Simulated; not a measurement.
# F3HSi (SMILES F[SiH](F)F): B97M-V/6-31++G(d,p) (Cartesian functions)

We compute a geometry optimisation of F3HSi. 

The calculation is run with an electronic-structure code.

**1. The molecule**

F3HSi: 5 atoms, total charge 0, spin state singlet. As SMILES, `F[SiH](F)F`. The shape was changed from the relaxed one by the stated rule. The run starts from this shape.

Bond lengths: F1–Si2 1.573 Å, Si2–F3 1.573 Å, Si2–F4 1.416 Å, Si2–H5 1.461 Å. Angles: F1–Si2–F3 108.3°, F1–Si2–F4 108.3°, F3–Si2–F4 108.3°, F1–Si2–H5 110.7°, F3–Si2–H5 110.7°, F4–Si2–H5 110.7°.

**2. A structure relaxation at B97M-V/6-31++G(d,p) (Cartesian functions)**

The input, input.yaml:

```yaml
crystal:
  periodic: [false, false, false]
  atoms:
    - {symbol: F, position_ang: [-0.500762, -0.208705, 1.414757]}
    - {symbol: Si, position_ang: [-0.012962, -0.124805, -0.078343]}
    - {symbol: F, position_ang: [-0.650762, 1.154895, -0.733743]}
    - {symbol: F, position_ang: [-0.495900, -1.263300, -0.767200]}
    - {symbol: H, position_ang: [1.445738, -0.064105, -0.141643]}
basis:
  gaussian:
    orbitals: "6-31++G**"
    final_grid: {core_spheres: 8, valence_spheres: 7, degree: 23}
relax: {max_displacement: 0.1}
hamiltonian: {xc: {name: B97M-V}}
scf: {omitted_lower_state_checks: [orbital_swaps, starts]}
output: {orbitals: {seedname: orbitals}}
```

Command:

```
dft run input.yaml --threads 1 --pin off --max-ram 2610MiB --events-out events.jsonl --progress --plain --runs-dir runs
```

The program printed:

```text
Warning: RAYON_NUM_THREADS=1 ignored (pool sized by the plan → 1); use --threads N
The last accepted step is kept in runs//last_step.txt (removed where the run ends without a failure and the disk answers)
[... 26 lines left out ...]
753 factors; their error is unknown
[... 9 lines left out ...]
753 factors; their error is unknown
[... 6 lines left out ...]
753 factors; their error is unknown
[... 5 lines left out ...]
753 factors; their error is unknown
[... 6 lines left out ...]
753 factors; their error is unknown
[... 5 lines left out ...]
753 factors; their error is unknown
[... 5 lines left out ...]
753 factors; their error is unknown
[... 3 lines left out ...]
Total energy: -16044.57631877 eV, -589.6273043103 hartree
[... 5 lines left out ...]
Dipole moment:     0.290339     0.012183    -0.012538 e Å
Checks for a lower state left out: starts, orbital_swaps
```

Run time: 47 s. Hardware: 1 thread of Arm Neoverse N1, shared host; peak memory 0.13 GiB.

The path in brief:

| step | energy from the first frame kept (eV) | largest force (eV/Å) |
| --- | --- | --- |
| 1 | 0.0000 | 10.7497 |
| 2 | -0.5587 | 5.0731 |
| 3 | -0.7774 | 1.3493 |
| 4 | -0.7963 | 0.2802 |
| 5 | -0.7980 | 0.0128 |
| 6 | -0.7980 | 0.0006 |

After the run. Bond lengths: F1–Si2 1.589 Å, Si2–F3 1.589 Å, Si2–F4 1.589 Å, Si2–H5 1.457 Å. Angles: F1–Si2–F3 108.2°, F1–Si2–F4 108.2°, F3–Si2–F4 108.2°, F1–Si2–H5 110.7°, F3–Si2–H5 110.7°, F4–Si2–H5 110.7°.

**3. What came out**

Level: B97M-V/6-31++G** (Cartesian functions).

```
               quantity          value
total energy at the end  -589.62730 Eh
          dipole moment         1.40 D
            HOMO energy      -10.21 eV
            LUMO energy       -0.22 eV
          HOMO–LUMO gap        9.99 eV
```

What this shows: At the final geometry: Bond lengths: F1–Si2 1.589 Å, Si2–F3 1.589 Å, Si2–F4 1.589 Å, Si2–H5 1.457 Å. Angles: F1–Si2–F3 108.2°, F1–Si2–F4 108.2°, F3–Si2–F4 108.2°, F1–Si2–H5 110.7°, F3–Si2–H5 110.7°, F4–Si2–H5 110.7°. The optimisation took 5 steps and changed the energy by -0.798 eV. Mulliken charges run from -0.31 on F3 to +1.04 on Si2; in a basis this large or diffuse they mean little.
